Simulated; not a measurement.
# Al7BN8 (wurtzite Al7BN8): relaxing cell and atoms and relaxing the atoms

Aim: for Al7BN8 (wurtzite Al7BN8), 6 runs in a chain (relaxing cell and atoms and relaxing the atoms).

Method: DFT LDA, scalar-relativistic, plane waves, PAW.

## Step 1: Starting point

The structure is trigonal, space group P3m1 (No. 156). Conventional cell: a = 6.120 Å, b = 6.120 Å, c = 4.920 Å, α = 90.00°, β = 90.00°, γ = 120.00°. Al (site symmetry m) is surrounded by 4 N at 1.86 to 1.88 Å. Around Al (site symmetry 3m) lie 4 N at 1.86 to 1.88 Å. B (site symmetry 3m) has 4 N at 1.86 to 1.88 Å as nearest neighbours. N (site symmetry 3m) has 3 Al at 1.86 Å and 1 B at 1.88 Å as nearest neighbours. N (site symmetry m) is surrounded by 1 B at 1.86 Å and 3 Al at 1.86 to 1.88 Å. N (site symmetry m) is surrounded by 4 Al at 1.86 to 1.88 Å. N (site symmetry 3m) is surrounded by 4 Al at 1.86 to 1.88 Å.

As a file:

```xyz
16
Lattice="6.1200 0.0000 0.0000 -3.0600 5.3001 0.0000 0.0000 0.0000 4.9200" Properties=species:S:1:pos:R:3 pbc="T T T"
Al    1.5300    0.8833    2.4600
Al   -1.5300    4.4167    0.0000
Al    0.0000    3.5334    2.4600
Al    3.0600    1.7667    0.0000
Al    4.5900    0.8833    2.4600
Al    1.5300    4.4167    0.0000
Al    3.0600    3.5334    2.4600
B     0.0000    1.7667    0.0000
N     0.0000    1.7667    1.8794
N     1.5300    0.8833    4.3394
N    -1.5300    4.4167    1.8794
N     0.0000    3.5334    4.3394
N     3.0600    1.7667    1.8794
N     4.5900    0.8833    4.3394
N     1.5300    4.4167    1.8794
N     3.0600    3.5334    4.3394
```

## Step 2: Relaxing cell and atoms: Al7BN8 (wurtzite Al7BN8), no spin

The input, input.yaml:

```yaml
crystal:
  lattice:
    - [6.12, 0.0, 0.0]
    - [-3.06, 5.3000754712, 0.0]
    - [0.0, 0.0, 4.92]
  atoms:
    - { symbol: Al, position: [0.3333333333, 0.1666666667, 0.5] }
    - { symbol: Al, position: [0.1666666667, 0.8333333333, 0.0] }
    - { symbol: Al, position: [0.3333333333, 0.6666666667, 0.5] }
    - { symbol: Al, position: [0.6666666667, 0.3333333333, 0.0] }
    - { symbol: Al, position: [0.8333333333, 0.1666666667, 0.5] }
    - { symbol: Al, position: [0.6666666667, 0.8333333333, 0.0] }
    - { symbol: Al, position: [0.8333333333, 0.6666666667, 0.5] }
    - { symbol: B, position: [0.1666666667, 0.3333333333, 0.0] }
    - { symbol: "N", position: [0.1666666667, 0.3333333333, 0.382] }
    - { symbol: "N", position: [0.3333333333, 0.1666666667, 0.882] }
    - { symbol: "N", position: [0.1666666667, 0.8333333333, 0.382] }
    - { symbol: "N", position: [0.3333333333, 0.6666666667, 0.882] }
    - { symbol: "N", position: [0.6666666667, 0.3333333333, 0.382] }
    - { symbol: "N", position: [0.8333333333, 0.1666666667, 0.882] }
    - { symbol: "N", position: [0.6666666667, 0.8333333333, 0.382] }
    - { symbol: "N", position: [0.8333333333, 0.6666666667, 0.882] }
scf:
  occupations: { method: fixed }
output:
  forces: true
  stress: true
  eigenvalues: true
hamiltonian:
  xc: lda
kpoints:
  mp_grid: { grid: [4, 4, 5] }
relax:
  f_tol: 0.01
  max_steps: 60
  cell: { stress_tol: 0.05 }
```

Launch:

```console
$ dft run input.yaml --threads 8 --pin off --max-ram 20480MiB --backend cpu --events-out ev --progress --plain --runs-dir out
```

Output:

```text
Warning: RAYON_NUM_THREADS=8 ignored (pool sized by the plan → 8); use --threads N
Engine: dft, x86_64-unknown-linux-gnu
Pseudopotentials: kind: paw
Pseudopotential: Al, paw, valence charge 3, recommended cutoff 420 eV (normal), Al.paw
Pseudopotential: B, paw, valence charge 3, recommended cutoff 420 eV (normal), B.paw
Pseudopotential: N, paw, valence charge 5, recommended cutoff 420 eV (normal), N.paw
Functional definition: SPW92
  exchange = slater_x
  correlation = pw_c
Crystal: 16 atoms, lattice volume = 159.587 Å³
Basis set: ecut = 420 eV, 3143 PW (Γ)
Bands: 48, of which v1, the nominal top of the filled ones, is band 32 counted from 1 (31 counted from 0)
Symmetry: 6 space group operations
Space group: P3m1 (ITA 156), of the structure as read, at distance tolerance 5.4e-5 Å
k-points: 14 of 80 (time reversal used)
Non-local potential: Al, projectors of the file, l = 0: 2, l = 1: 2, l = 2: 1
Non-local potential: B, projectors of the file, l = 0: 2, l = 1: 2, l = 2: 1
Non-local potential: N, projectors of the file, l = 0: 2, l = 1: 2, l = 2: 1
PAW form: soft (Blöchl's): semilocal exchange-correlation on the pseudo side does not see the compensation charge
PAW frozen core: Al, regenerated for the run's functional, and the local potential with it (the file was generated under x = pbe(κ = 0.804, μ = 0.2195149727645171), c = pbe(β = 0.06672455060314922))
PAW frozen core: B, regenerated for the run's functional, and the local potential with it (the file was generated under x = pbe(κ = 0.804, μ = 0.2195149727645171), c = pbe(β = 0.06672455060314922))
PAW frozen core: N, regenerated for the run's functional, and the local potential with it (the file was generated under x = pbe(κ = 0.804, μ = 0.2195149727645171), c = pbe(β = 0.06672455060314922))
PAW one-centre angular grid: Al, 110 points (default); XC on 64 Gauss nodes
PAW one-centre angular grid: B, 110 points (default); XC on 64 Gauss nodes
PAW one-centre angular grid: N, 110 points (default); XC on 64 Gauss nodes
Initial density: superposition of atomic densities (neutral atoms: chi_scale 0, normalization atom), corrected by the library's trained network
Initial wavefunctions: pseudopotential atomic-orbital guess
Functional: x = slater, c = lda
SCF iter   1: F=—  HF=-6752.164441 eV  |F-HF|=—  |Δ(HF+E_count)|=         —  Δρ=9.10e-3  dr2=1.47e-1  ethr=1.77e-3  ⟨swp⟩=4.5  Hψ=2542  notcnv=0  defer=178
preconditioner: auto → Resta (q_TF=auto, 2.343 Å⁻¹)  ε∞=4.3  [insulator: Δε(μ)=3.779 eV  Ē_g=12.967 eV  n_scr=26 (ndim 8)  ℏωp=23.5 eV  f_vac=0.000  ε∞_Penn≈4.3]
SCF iter   2: F=—  HF=-6752.121219 eV  |F-HF|=—  |Δ(HF+E_count)|=   4.32e-2  Δρ=3.17e-3  dr2=8.85e-3  ethr=2.30e-4  ⟨swp⟩=2.4  Hψ=1114  notcnv=0  defer=196
SCF iter   3: F=—  HF=-6752.118420 eV  |F-HF|=—  |Δ(HF+E_count)|=   2.80e-3  Δρ=1.42e-3  dr2=2.03e-3  ethr=1.38e-5  ⟨swp⟩=2.1  Hψ=630  notcnv=0  defer=196
SCF iter   4: F=—  HF=-6752.117650 eV  |F-HF|=—  |Δ(HF+E_count)|=   7.70e-4  Δρ=2.35e-4  dr2=8.57e-5  ethr=3.17e-6  ⟨swp⟩=2.7  Hψ=1030  notcnv=0  defer=193
SCF iter   5: F=—  HF=-6752.117701 eV  |F-HF|=—  |Δ(HF+E_count)|=   5.13e-5  Δρ=8.79e-5  dr2=9.61e-6  ethr=1.34e-7  ⟨swp⟩=2.0  Hψ=903  notcnv=0  defer=129
SCF iter   6: F=—  HF=-6752.117699 eV  |F-HF|=—  |Δ(HF+E_count)|=   2.27e-6  Δρ=1.97e-5  dr2=7.04e-7  ethr=1.50e-8  ⟨swp⟩=2.5  Hψ=953  notcnv=0  defer=129
SCF iter   7: F=-6752.117699 eV  HF=-6752.117699 eV  |F-HF|=2.52e-8  |Δ(HF+E_count)|=   1.67e-7  Δρ=4.06e-6  dr2=3.96e-8  ethr=1.56e-10  ⟨swp⟩=14.6  Hψ=3791  notcnv=0
SCF 1 converged in 7 iterations: F = -6752.117699 eV  dr2 = 3.96e-8
relax step   1: F+E_penalty+E_count = -6752.11769862 eV  Δ(F+E_penalty+E_count) = +0.000e0 eV  max|allowed force component| = 3.041e0 eV/Å  Δτ_max = 0.0000 Å  P = -4.640 GPa  Ω = 159.587 Å³  (7 SCF iters, dr2 threshold 1.00e-7 eV, accepted)
Crystal: 16 atoms, lattice volume = 155.665 Å³
Basis set: ecut = 420 eV, 2999 PW (Γ)
Initial density: handed on by an earlier stage of this run
Initial wavefunctions: those handed on with the density
iter 1 solved again at ethr=8.30e-4 eV; its pass at ethr=3.10e-3 eV (dr2=5.32e-1 eV) is discarded
SCF iter   1: F=—  HF=-6753.475337 eV  |F-HF|=—  |Δ(HF+E_count)|=         —  Δρ=1.71e-2  dr2=5.44e-1  ethr=8.30e-4  ⟨swp⟩=1.0  Hψ=2650  notcnv=0  defer=142
preconditioner: auto → Resta (q_TF=auto, 2.353 Å⁻¹)  ε∞=4.2  [insulator: Δε(μ)=4.173 eV  Ē_g=13.403 eV  n_scr=26 (ndim 8)  ℏωp=23.8 eV  f_vac=0.000  ε∞_Penn≈4.2]
SCF iter   2: F=—  HF=-6753.326691 eV  |F-HF|=—  |Δ(HF+E_count)|=   1.49e-1  Δρ=6.25e-3  dr2=6.04e-2  ethr=8.30e-4  ⟨swp⟩=2.1  Hψ=882  notcnv=0  defer=194
SCF iter   3: F=—  HF=-6753.310012 eV  |F-HF|=—  |Δ(HF+E_count)|=   1.67e-2  Δρ=1.96e-3  dr2=4.70e-3  ethr=9.44e-5  ⟨swp⟩=2.9  Hψ=924  notcnv=0  defer=194
SCF iter   4: F=—  HF=-6753.308960 eV  |F-HF|=—  |Δ(HF+E_count)|=   1.05e-3  Δρ=6.25e-4  dr2=6.47e-4  ethr=7.35e-6  ⟨swp⟩=2.0  Hψ=964  notcnv=0  defer=195
SCF iter   5: F=—  HF=-6753.308877 eV  |F-HF|=—  |Δ(HF+E_count)|=   8.28e-5  Δρ=2.10e-4  dr2=6.36e-5  ethr=1.01e-6  ⟨swp⟩=2.6  Hψ=1078  notcnv=0  defer=192
SCF iter   6: F=—  HF=-6753.308860 eV  |F-HF|=—  |Δ(HF+E_count)|=   1.73e-5  Δρ=6.24e-5  dr2=6.81e-6  ethr=9.94e-8  ⟨swp⟩=2.0  Hψ=949  notcnv=0  defer=192
SCF iter   7: F=-6753.308858 eV  HF=-6753.308858 eV  |F-HF|=2.71e-7  |Δ(HF+E_count)|=   1.83e-6  Δρ=1.43e-5  dr2=4.38e-7  ethr=2.50e-9  ⟨swp⟩=16.4  Hψ=4547  notcnv=0
SCF 2 converged in 7 iterations: F = -6753.308858 eV  dr2 = 4.38e-7
relax step   2: F+E_penalty+E_count = -6753.30885798 eV  Δ(F+E_penalty+E_count) = -1.191e0 eV  max|allowed force component| = 1.772e0 eV/Å  Δτ_max = 0.1452 Å  P = -1.929 GPa  Ω = 155.665 Å³  energy of the carried Pulay correction = +1.690e-2 eV  (7 SCF iters, dr2 threshold 1.60e-6 eV, accepted)
Crystal: 16 atoms, lattice volume = 151.487 Å³
Basis set: ecut = 420 eV, 2927 PW (Γ)
iter 1 solved again at ethr=2.29e-3 eV; its pass at ethr=3.10e-3 eV (dr2=1.47e0 eV) is discarded
SCF iter   1: F=—  HF=-6753.773478 eV  |F-HF|=—  |Δ(HF+E_count)|=         —  Δρ=2.64e-2  dr2=1.49e0  ethr=2.29e-3  ⟨swp⟩=1.0  Hψ=2737  notcnv=0  defer=128
preconditioner: auto → Resta (q_TF=auto, 2.363 Å⁻¹)  ε∞=4.1  [insulator: Δε(μ)=3.949 eV  Ē_g=13.665 eV  n_scr=26 (ndim 8)  ℏωp=24.1 eV  f_vac=0.000  ε∞_Penn≈4.1]
SCF iter   2: F=—  HF=-6753.353591 eV  |F-HF|=—  |Δ(HF+E_count)|=   4.20e-1  Δρ=9.48e-3  dr2=1.41e-1  ethr=2.29e-3  ⟨swp⟩=2.1  Hψ=910  notcnv=0  defer=193
SCF iter   3: F=—  HF=-6753.308465 eV  |F-HF|=—  |Δ(HF+E_count)|=   4.51e-2  Δρ=2.84e-3  dr2=9.08e-3  ethr=2.20e-4  ⟨swp⟩=2.6  Hψ=1121  notcnv=0  defer=195
SCF iter   4: F=—  HF=-6753.306250 eV  |F-HF|=—  |Δ(HF+E_count)|=   2.21e-3  Δρ=8.73e-4  dr2=1.11e-3  ethr=1.42e-5  ⟨swp⟩=2.1  Hψ=1013  notcnv=0  defer=195
SCF iter   5: F=—  HF=-6753.306066 eV  |F-HF|=—  |Δ(HF+E_count)|=   1.84e-4  Δρ=2.82e-4  dr2=1.16e-4  ethr=1.73e-6  ⟨swp⟩=2.3  Hψ=907  notcnv=0  defer=195
SCF iter   6: F=—  HF=-6753.306035 eV  |F-HF|=—  |Δ(HF+E_count)|=   3.01e-5  Δρ=8.61e-5  dr2=1.12e-5  ethr=1.82e-7  ⟨swp⟩=2.0  Hψ=966  notcnv=0  defer=195
SCF iter   7: F=-6753.306032 eV  HF=-6753.306032 eV  |F-HF|=3.92e-7  |Δ(HF+E_count)|=   3.17e-6  Δρ=1.80e-5  dr2=6.30e-7  ethr=2.50e-9  ⟨swp⟩=17.2  Hψ=4804  notcnv=0
SCF 3 converged in 7 iterations: F = -6753.306032 eV  dr2 = 6.30e-7
relax step   3: F+E_penalty+E_count = -6753.30603189 eV  Δ(F+E_penalty+E_count) = +2.826e-3 eV  max|allowed force component| = 4.446e0 eV/Å  Δτ_max = 0.1754 Å  P = +4.313 GPa  Ω = 151.487 Å³  energy of the carried Pulay correction = +3.537e-2 eV  (7 SCF iters, dr2 threshold 1.60e-6 eV, rejected (line search))
[... 15 lines left out ...]
relax step   4: F+E_penalty+E_count = -6753.66875500 eV  Δ(F+E_penalty+E_count) = -3.599e-1 eV  max|allowed force component| = 6.896e-1 eV/Å  Δτ_max = 0.0789 Å  P = -0.501 GPa  Ω = 154.136 Å³  energy of the carried Pulay correction = +2.360e-2 eV  (10 SCF iters, accepted)
[... 11 lines left out ...]
relax step   5: F+E_penalty+E_count = -6753.69051562 eV  Δ(F+E_penalty+E_count) = -2.176e-2 eV  max|allowed force component| = 3.479e-1 eV/Å  Δτ_max = 0.0396 Å  P = +0.285 GPa  Ω = 153.571 Å³  energy of the carried Pulay correction = +2.609e-2 eV  (6 SCF iters, dr2 threshold 1.60e-6 eV, accepted)
[... 9 lines left out ...]
relax step   6: F+E_penalty+E_count = -6753.69518584 eV  Δ(F+E_penalty+E_count) = -4.670e-3 eV  max|allowed force component| = 8.373e-2 eV/Å  Δτ_max = 0.0183 Å  P = +0.037 GPa  Ω = 153.717 Å³  energy of the carried Pulay correction = +2.544e-2 eV  (5 SCF iters, dr2 threshold 1.60e-6 eV, accepted)
[... 8 lines left out ...]
relax step   7: F+E_penalty+E_count = -6753.69536556 eV  Δ(F+E_penalty+E_count) = -1.797e-4 eV  max|allowed force component| = 7.625e-3 eV/Å  Δτ_max = 0.0036 Å  P = +0.035 GPa  Ω = 153.738 Å³  energy of the carried Pulay correction = +2.535e-2 eV  (4 SCF iters, dr2 threshold 4.38e-7 eV, accepted)
[... 10 lines left out ...]
relax step   8: F+E_penalty+E_count = -6753.67397707 eV  Δ(F+E_penalty+E_count) = +2.139e-2 eV  max|allowed force component| = 7.540e-3 eV/Å  Δτ_max = 0.0000 Å  P = -0.188 GPa  Ω = 153.738 Å³  stress off target by 2.17e-1 GPa  SCF on the basis re-selected at this cell (its energy is not comparable with the rows above)  (6 SCF iters)
[... 9 lines left out ...]
relax step   9: F+E_penalty+E_count = -6753.67460062 eV  Δ(F+E_penalty+E_count) = -6.235e-4 eV  max|allowed force component| = 1.381e-3 eV/Å  Δτ_max = 0.0003 Å  P = -0.012 GPa  Ω = 153.617 Å³  energy of the carried Pulay correction = +5.388e-4 eV  (4 SCF iters, dr2 threshold 1.17e-7 eV, accepted)
iter 1 solved again at ethr=4.35e-8 eV; its pass at ethr=3.10e-3 eV (dr2=2.78e-5 eV) is discarded
SCF iter   1: F=—  HF=-6753.674286 eV  |F-HF|=—  |Δ(HF+E_count)|=         —  Δρ=4.78e-6  dr2=2.07e-8  ethr=4.35e-8  ⟨swp⟩=3.0  Hψ=4159  notcnv=0  defer=195
preconditioner: auto → Resta (q_TF=auto, 2.358 Å⁻¹)  ε∞=4.2  [insulator: Δε(μ)=3.845 eV  Ē_g=13.503 eV  n_scr=26 (ndim 8)  ℏωp=24.0 eV  f_vac=0.000  ε∞_Penn≈4.2]
SCF iter   2: F=—  HF=-6753.674364 eV  |F-HF|=—  |Δ(HF+E_count)|=   7.79e-5  Δρ=2.45e-6  dr2=6.73e-9  ethr=3.24e-11  ⟨swp⟩=2.0  Hψ=995  notcnv=0  defer=172
SCF iter   3: F=—  HF=-6753.674364 eV  |F-HF|=—  |Δ(HF+E_count)|=  6.06e-10  Δρ=9.10e-7  dr2=1.23e-9  ethr=1.05e-11  ⟨swp⟩=2.0  Hψ=987  notcnv=0  defer=172
SCF iter   4: F=-6753.674364 eV  HF=-6753.674364 eV  |F-HF|=1.36e-11  |Δ(HF+E_count)|=  1.74e-10  Δρ=1.81e-7  dr2=3.42e-11  ethr=1.00e-12  ⟨swp⟩=15.6  Hψ=4617  notcnv=0
SCF 10 converged in 4 iterations: F = -6753.674364 eV  dr2 = 3.42e-11
relax step  10: F+E_penalty+E_count = -6753.67436429 eV  Δ(F+E_penalty+E_count) = +2.363e-4 eV  max|allowed force component| = 1.328e-3 eV/Å  Δτ_max = 0.0000 Å  P = -0.016 GPa  Ω = 153.617 Å³  stress off target by 1.76e-2 GPa  SCF on the basis re-selected at this cell (its energy is not comparable with the rows above)  (4 SCF iters)
basis re-selected at this cell: Δ(F+E_penalty+E_count) = +2.363e-4 eV, ΔP = -0.003 GPa vs the last step (what re-selecting the basis moved, of the pressure what is left beyond the Pulay correction that the steps carried, after the strain that the cell walked since its last selection, with what the two solves' SCF thresholds leave and, on support functions, any second-order correction that the steps lacked; it is no measure of the basis error at this ecutwfc). This SCF's stress stands 1.76e-2 GPa from its target on what of the cell is left free (relax.cell.stress_tol is 5.00e-2 GPa) and its largest allowed force component is 1.33e-3 eV/Å (relax.f_tol is 1.00e-2 eV/Å): within both
SCF converged after 4 iterations
Free energy (F): -6753.674364 eV
Harris-Foulkes:  -6753.674364 eV  (|F-HF|=1.36e-11)
Internal energy: -6753.674364 eV  (E = F + TS)
E sigma→0 (E₀):  -6753.674364 eV
Fermi energy:    7.525481 eV
--- Per-component energies (eV) ---
  E_band       = 128.432197
  E_kinetic    = 1300.774714
  E_local      = -1786.458262  (includes V_loc(G=0)·N_el)
  E_nonlocal   = 462.639835
  E_hartree    = 609.462425
  E_xc         = -797.892740
  E_vxc        = -869.995732  (∫ρ·V_xc dr)
  E_paw        = -4126.244280  (= ΣΔE_a)
  E_vpaw       = -197.453972  (= ΣTr[D̂ρ^β])
  E_aug_tail   = 0.000729  (compensation charges beyond the density's cutoff)
  E_ewald      = -2417.032988
  E_core_change = 1.076202  (= ΣΔE_core)
  E_smearing   = -0.000000  (= −TS)
  E_closure    = -0.000000  (closes the sum)
  Σ components = -6753.674364   (vs F -6753.674364, Δ=0.00e0)
--- Forces (eV/Å), atoms counted from 1 ---
  atom   1  Al    -0.00074413     0.00042963     0.00055257
  atom   2  Al    -0.00089692    -0.00051784    -0.00084256
  atom   3  Al     0.00000000    -0.00085925     0.00055257
  atom   4  Al    -0.00000000     0.00103567    -0.00084256
  atom   5  Al     0.00074413     0.00042963     0.00055257
  atom   6  Al     0.00089692    -0.00051784    -0.00084256
  atom   7  Al     0.00000000    -0.00000000    -0.00007818
  atom   8  B     -0.00000000     0.00000000    -0.00044920
  atom   9  N     -0.00000000     0.00000000     0.00133161
  atom  10  N      0.00041761    -0.00024110    -0.00041818
  atom  11  N     -0.00042777    -0.00024697     0.00034402
  atom  12  N     -0.00000000     0.00048221    -0.00041818
  atom  13  N     -0.00000000     0.00049394     0.00034402
  atom  14  N     -0.00041761    -0.00024110    -0.00041818
  atom  15  N      0.00042777    -0.00024697     0.00034402
  atom  16  N      0.00000000    -0.00000000     0.00035237
  max |Σ_I F_I| component: 6.42e-5 eV/Å
--- Stress (GPa, compression-positive) ---
       -0.017621       0.000000       0.000000
        0.000000      -0.017621      -0.000000
        0.000000      -0.000000      -0.011547
  P = ⅓ Tr σ = -0.0156 GPa (-0.156 kbar)
--- Band table (eV; the first three rows and the last of 14) ---
  k-point 0: bands = ["-8.2174", "-6.1957", "-5.7285", "-5.7285", "-5.6181", "-5.0257", "-5.0162", "-5.0162", "0.6957", "1.0882", "1.7462", "1.7462", "2.6974", "3.1036", "3.1036", "3.1341", "3.9529", "3.9529", "4.6603", "4.6603", "5.3851", "5.4256", "5.6914", "5.6914", "6.5060", "6.5060", "6.8280", "6.8280", "7.0289", "7.3933", "7.3933", "7.5255", "11.5322", "12.6234", "13.1918", "13.4494", "13.4494", "13.7108", "13.7108", "14.5196", "15.7259", "15.7259", "16.1760", "17.0064", "17.0064", "17.5492", "18.6615", "18.6890"]
  k-point 1: bands = ["-8.0520", "-6.2105", "-5.8664", "-5.6493", "-5.6493", "-5.1096", "-5.0610", "-5.0610", "0.6986", "1.4474", "1.5053", "1.5053", "2.2916", "2.5350", "2.5350", "3.6931", "4.4474", "4.4474", "4.9531", "4.9531", "5.4916", "5.8241", "6.0970", "6.0970", "6.4412", "6.4412", "6.6937", "6.8071", "6.8071", "6.8604", "7.3156", "7.3156", "11.6235", "12.5776", "12.9174", "12.9174", "13.3266", "13.7241", "13.7241", "14.6474", "16.4165", "16.4165", "16.4857", "17.1351", "17.3707", "17.3707", "18.0551", "18.0551"]
  k-point 2: bands = ["-7.5960", "-6.7906", "-5.7881", "-5.4568", "-5.4568", "-5.3207", "-5.1988", "-5.1988", "0.5402", "1.3419", "1.3419", "1.6403", "1.7846", "1.7846", "2.8855", "4.5534", "4.9917", "4.9917", "5.2148", "5.7101", "5.7101", "5.7446", "6.0490", "6.1172", "6.1172", "6.4543", "6.4543", "6.5119", "6.8971", "6.8971", "7.1413", "7.1413", "11.3707", "12.6562", "12.6562", "12.7896", "13.5829", "13.5829", "14.1740", "14.6662", "15.5331", "16.6718", "16.6718", "17.1637", "17.3794", "17.3794", "17.7328", "18.0034"]
  k-point 13: bands = ["-7.1238", "-6.4695", "-6.1706", "-6.0508", "-5.7322", "-5.5295", "-5.2676", "-5.0846", "1.3251", "2.1330", "2.3112", "2.4666", "2.6698", "2.8655", "3.1164", "3.3668", "3.8878", "4.1124", "4.3512", "4.6412", "5.1704", "5.5375", "5.6588", "5.8120", "5.8929", "6.1230", "6.1814", "6.4919", "6.6638", "6.7092", "6.8105", "6.8604", "12.6835", "13.4604", "13.8007", "14.1202", "14.2912", "14.7415", "15.0191", "15.4069", "16.0695", "16.2668", "16.5093", "16.8111", "16.9112", "17.2528", "17.6995", "17.8333"]
--- Relaxed structure (8 steps of the walk, 7 accepted, 2 SCFs on fresh bases) ---
  F+E_penalty+E_count = -6753.67436429 eV   max|allowed force component| = 1.328e-3 eV/Å   (the final SCF, on the basis selected at the relaxed cell)
  cell:  # Å, volume = 153.6171 Å³
    - [6.059439837448869, 0.0, 1.4486644046612749e-34]
    - [-3.0297199187244344, 5.247628831934169, -3.2334925543204855e-34]
    - [1.1646125606057338e-34, -2.3292251212114675e-34, 4.8310768556667085]
  atoms:
    - { symbol: Al, position: [0.32827254207451007, 0.17172745792548993, 0.4973220348840673] }
    - { symbol: Al, position: [0.1654572899183115, 0.8327286449591558, 0.00047576333395854477] }
    - { symbol: Al, position: [0.32827254207451007, 0.6565450841490201, 0.4973220348840673] }
    - { symbol: Al, position: [0.6672713550408442, 0.3345427100816885, 0.0004757633339585449] }
    - { symbol: Al, position: [0.8434549158509798, 0.17172745792548993, 0.4973220348840673] }
    - { symbol: Al, position: [0.6672713550408442, 0.8327286449591558, 0.0004757633339585449] }
    - { symbol: Al, position: [0.8333333333333333, 0.6666666666666666, 0.5018061825971548] }
    - { symbol: B, position: [0.16666666666666669, 0.33333333333333337, 0.0069711311895474404] }
    - { symbol: N, position: [0.16666666666666669, 0.33333333333333337, 0.33464888394660536] }
    - { symbol: N, position: [0.31614190840806156, 0.1838580915919384, 0.8904037609143856] }
    - { symbol: N, position: [0.16900394634962823, 0.8345019731748142, 0.38764192907371187] }
    - { symbol: N, position: [0.31614190840806156, 0.6322838168161231, 0.8904037609143856] }
    - { symbol: N, position: [0.6654980268251859, 0.3309960536503718, 0.38764192907371187] }
    - { symbol: N, position: [0.8677161831838768, 0.1838580915919384, 0.8904037609143856] }
    - { symbol: N, position: [0.665498026825186, 0.8345019731748142, 0.38764192907371187] }
    - { symbol: N, position: [0.8333333333333333, 0.6666666666666666, 0.8850433376483217] }
```

It took 6.8 s on 8 threads of AMD EPYC 9R45 (Zen 5), shared host; peak memory 0.67 GiB.

Relaxation path:

```
step  E - E(step 1) (eV/cell)  largest force component (eV/Å)  pressure (GPa)  volume (Å³)
   1                   0.0000                          3.0406           -4.64       159.59
   2                  -1.1912                          1.7719           -1.93       155.66
   3                  -1.1883                          4.4456            4.31       151.49
   4                  -1.5511                          0.6896           -0.50       154.14
   5                  -1.5728                          0.3479            0.29       153.57
   6                  -1.5775                          0.0837            0.04       153.72
   7                  -1.5777                          0.0076            0.03       153.74
   8                  -1.5563                          0.0075           -0.19       153.74
   9                  -1.5569                          0.0014           -0.01       153.62
  10                  -1.5567                          0.0013           -0.02       153.62
```

Step 1 is the start. Steps 8, 10 each repeat the geometry before them on a plane-wave basis chosen anew, so the energy can jump there without any move. Step 3 was tried and not accepted.

|  | before | after | change |
| --- | --- | --- | --- |
| a (Å) | 6.120 | 6.059 | -1.0 % |
| b (Å) | 6.120 | 6.059 | -1.0 % |
| c (Å) | 4.920 | 4.831 | -1.8 % |
| volume (Å³/atom) | 9.97 | 9.60 | -3.7 % |
| shortest distance (Å) | 1.860 | 1.583 | -14.9 % |
| space group (0.01 Å) | P3m1 | P3m1 | same |

The run keeps the 6 symmetry operations of the start, so it could not have lowered the symmetry.

[end of part 1 of 2]
